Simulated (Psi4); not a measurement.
**Si2NH6F (SMILES F[SiH2]N[SiH3]): TPSS/def2-TZVP (density fitting, sweep point 3)**

What is the vertical ionisation energy of Si2NH6F at TPSS/def2-TZVP (density fitting, sweep point 3)? 

The calculation is run with Psi4 1.11.

## Step 1: The system as given

Si2NH6F: 10 atoms, total charge 0, spin state singlet. As SMILES, `F[SiH2]N[SiH3]`. Geometry: relaxed at PBE0-D4/def2-TZVP. This is one conformer, not always the lowest.

Bond lengths: F1–Si2 1.602 Å, Si2–N3 1.706 Å, N3–Si4 1.733 Å, Si2–H5 1.480 Å, Si2–H6 1.478 Å, N3–H7 1.011 Å, Si4–H8 1.487 Å, Si4–H9 1.487 Å, Si4–H10 1.483 Å. Some angles: F1–Si2–N3 112.6°, Si2–N3–Si4 128.2°, F1–Si2–H5 106.0°, F1–Si2–H6 106.5°, N3–Si2–H5 109.3°, N3–Si2–H6 108.9°, Si2–N3–H7 115.6°, Si4–N3–H7 115.9°, N3–Si4–H8 110.9°, N3–Si4–H9 112.0°.

## Step 2: The energy at TPSS/def2-TZVP (density fitting, sweep point 3)

calc.inp reads:

```
memory 1600 MB

molecule geom {
  0 1
  F     -1.561500     0.994300    -1.776700
  Si    -0.375000     1.301800    -0.745900
  N      0.514800    -0.094800    -0.335900
  Si     0.194800    -1.236100     0.928700
  H      0.517200     2.267200    -1.426700
  H     -1.010100     1.839400     0.475900
  H      1.264300    -0.336200    -0.970000
  H      1.391500    -1.422100     1.791600
  H     -0.186300    -2.569800     0.392000
  H     -0.924400    -0.683300     1.730300
  symmetry c1
}

set {
  puream true
  scf_type df
  dft_radial_points 99
  dft_spherical_points 590
}

result, w = energy("tpss/def2-TZVP", return_wfn=True)
```

The run is started by

```bash
psi4 calc.inp calc.out -n 1
```

calc.out, shortened:

```text
[...]
  Running in c1 symmetry.
[...]
  Nuclear repulsion =  227.547223708042310
[...]
  Multiplicity = 1
[...]
  Nalpha       = 25
  Nbeta        = 25
[...]
    Number of basis functions: 172
[...]
   @DF-RKS iter   1:  -737.03142602633829   -1.23313e-01   6.17112e-03 DIIS/ADIIS
[...]
   @DF-RKS iter   9:  -737.45622997760302   -5.52644e-08   4.51220e-07 DIIS
[...]
    Orbital Energies [Eh]
    ---------------------
    Doubly Occupied:
       1A    -65.704909     2A    -65.683949     3A    -24.393705
       4A    -14.095292     5A     -5.137292     6A     -5.119905
       7A     -3.513076     8A     -3.511180     9A     -3.509912
      10A     -3.494757    11A     -3.493323    12A     -3.492971
      13A     -1.103768    14A     -0.803203    15A     -0.517223
      16A     -0.504126    17A     -0.434103    18A     -0.401219
      19A     -0.391718    20A     -0.377875    21A     -0.337792
      22A     -0.332449    23A     -0.319908    24A     -0.302512
      25A     -0.252149
[...]
  @DF-RKS Final Energy:  -737.45622997760302
   => Energetics <=
    Nuclear Repulsion Energy =            227.5472237080423099
    One-Electron Energy =               -1473.4823308972172526
    Two-Electron Energy =                 570.1646719968023262
    DFT Exchange-Correlation Energy =     -61.6857947852304633
    Empirical Dispersion Energy =           0.0000000000000000
    VV10 Nonlocal Energy =                  0.0000000000000000
    Total Energy =                       -737.4562299776030159
[...]
 Multipole Moments:
 ------------------------------------------------------------------------------------
     Multipole            Electronic (a.u.)      Nuclear  (a.u.)        Total (a.u.)
 ------------------------------------------------------------------------------------
 L = 1.  Multiply by 2.5417464519 to convert [e a0] to [Debye]
 Dipole X            :         -3.1341922            3.7681617            0.6339695
 Dipole Y            :          2.5708019           -2.7034929           -0.1326911
 Dipole Z            :         -4.9949821            5.1070297            0.1120475
 Magnitude           :                                                    0.6573271
[...]
```

It took 45 s on 1 thread of Intel Xeon 6975P-C (Granite Rapids), shared host; peak memory 1.4 GiB.

## Step 3: The doublet cation at the same level

input.in reads:

```
memory 1.6 GB

molecule {
  1 2
  F     -1.561500     0.994300    -1.776700
  Si    -0.375000     1.301800    -0.745900
  N      0.514800    -0.094800    -0.335900
  Si     0.194800    -1.236100     0.928700
  H      0.517200     2.267200    -1.426700
  H     -1.010100     1.839400     0.475900
  H      1.264300    -0.336200    -0.970000
  H      1.391500    -1.422100     1.791600
  H     -0.186300    -2.569800     0.392000
  H     -0.924400    -0.683300     1.730300
  symmetry c1
}

set {
  reference uks
  puream true
  scf_type df
  dft_radial_points 99
  dft_spherical_points 590
  maxiter 100
}

e, wfn = energy('tpss/def2-TZVP', return_wfn=True)
```

The run is started by

```bash
psi4 input.in input.out -n 1
```

input.out, shortened:

```text
[...]
  Running in c1 symmetry.
[...]
  Nuclear repulsion =  227.547223708042310
[...]
  Multiplicity = 2
[...]
  Nalpha       = 25
  Nbeta        = 24
[...]
    Number of basis functions: 172
[...]
   @DF-UKS iter   1:  -736.66011219470533    2.48000e-01   5.87377e-03 DIIS/ADIIS
[...]
   @DF-UKS iter  13:  -737.09013848874019   -3.68786e-08   2.72288e-07 DIIS
[...]
   @S^2 Observed:                7.561185211E-01
[...]
    Orbital Energies [Eh]
    ---------------------
    Alpha Occupied:
       1A    -65.913485     2A    -65.910865     3A    -24.588596
       4A    -14.408797     5A     -5.351657     6A     -5.345044
       7A     -3.727332     8A     -3.725101     9A     -3.723282
      10A     -3.721267    11A     -3.719565    12A     -3.715982
      13A     -1.294556    14A     -1.098057    15A     -0.759157
      16A     -0.746982    17A     -0.659868    18A     -0.622995
      19A     -0.616707    20A     -0.574758    21A     -0.572976
      22A     -0.540388    23A     -0.535052    24A     -0.532721
      25A     -0.491146
    Alpha Virtual:
[...]
  @DF-UKS Final Energy:  -737.09013848874019
   => Energetics <=
    Nuclear Repulsion Energy =            227.5472237080423099
    One-Electron Energy =               -1462.3031258582795999
    Two-Electron Energy =                 559.0374817773490577
    DFT Exchange-Correlation Energy =     -61.3717181158519551
    Empirical Dispersion Energy =           0.0000000000000000
    VV10 Nonlocal Energy =                  0.0000000000000000
    Total Energy =                       -737.0901384887401946
  UHF NO Occupations:
  HONO-2 :   23  A 1.9994268
  HONO-1 :   24  A 1.9982656
[...]
 Multipole Moments:
 ------------------------------------------------------------------------------------
     Multipole            Electronic (a.u.)      Nuclear  (a.u.)        Total (a.u.)
 ------------------------------------------------------------------------------------
 L = 1.  Multiply by 2.5417464519 to convert [e a0] to [Debye]
 Dipole X            :         -2.2594397            3.7681617            1.5087220
 Dipole Y            :          1.5785081           -2.7034929           -1.1249849
 Dipole Z            :         -4.2187466            5.1070297            0.8882830
 Magnitude           :                                                    2.0810766
[...]
```

Run time: 95 s. Hardware: 1 thread of Intel Xeon 6975P-C (Granite Rapids), shared host; peak memory 1.4 GiB.

## Step 4: What came out

Level: TPSS/def2-TZVP (density fitting, sweep point 3).

| quantity | value |
| --- | --- |
| singlet Si2NH6F: total energy | -737.45623 Eh |
| singlet Si2NH6F: dipole moment | 1.67 D |
| singlet Si2NH6F: HOMO energy | -6.86 eV |
| singlet Si2NH6F: LUMO energy | -0.57 eV |
| singlet Si2NH6F: HOMO–LUMO gap | 6.29 eV |
| doublet cation: total energy | -737.09014 Eh |
| doublet cation: HOMO energy (highest over α and β) | -13.31 eV |
| doublet cation: LUMO energy (lowest over α and β) | -12.99 eV |
| doublet cation: ⟨S²⟩ | 0.756 |
| vertical ionisation energy (to the doublet cation) | 9.962 eV |

**Reading.** The vertical ionisation energy comes to 9.96 eV (961 kJ/mol). The negative HOMO energy of the first species, 6.86 eV, lies 3.10 eV below that difference.
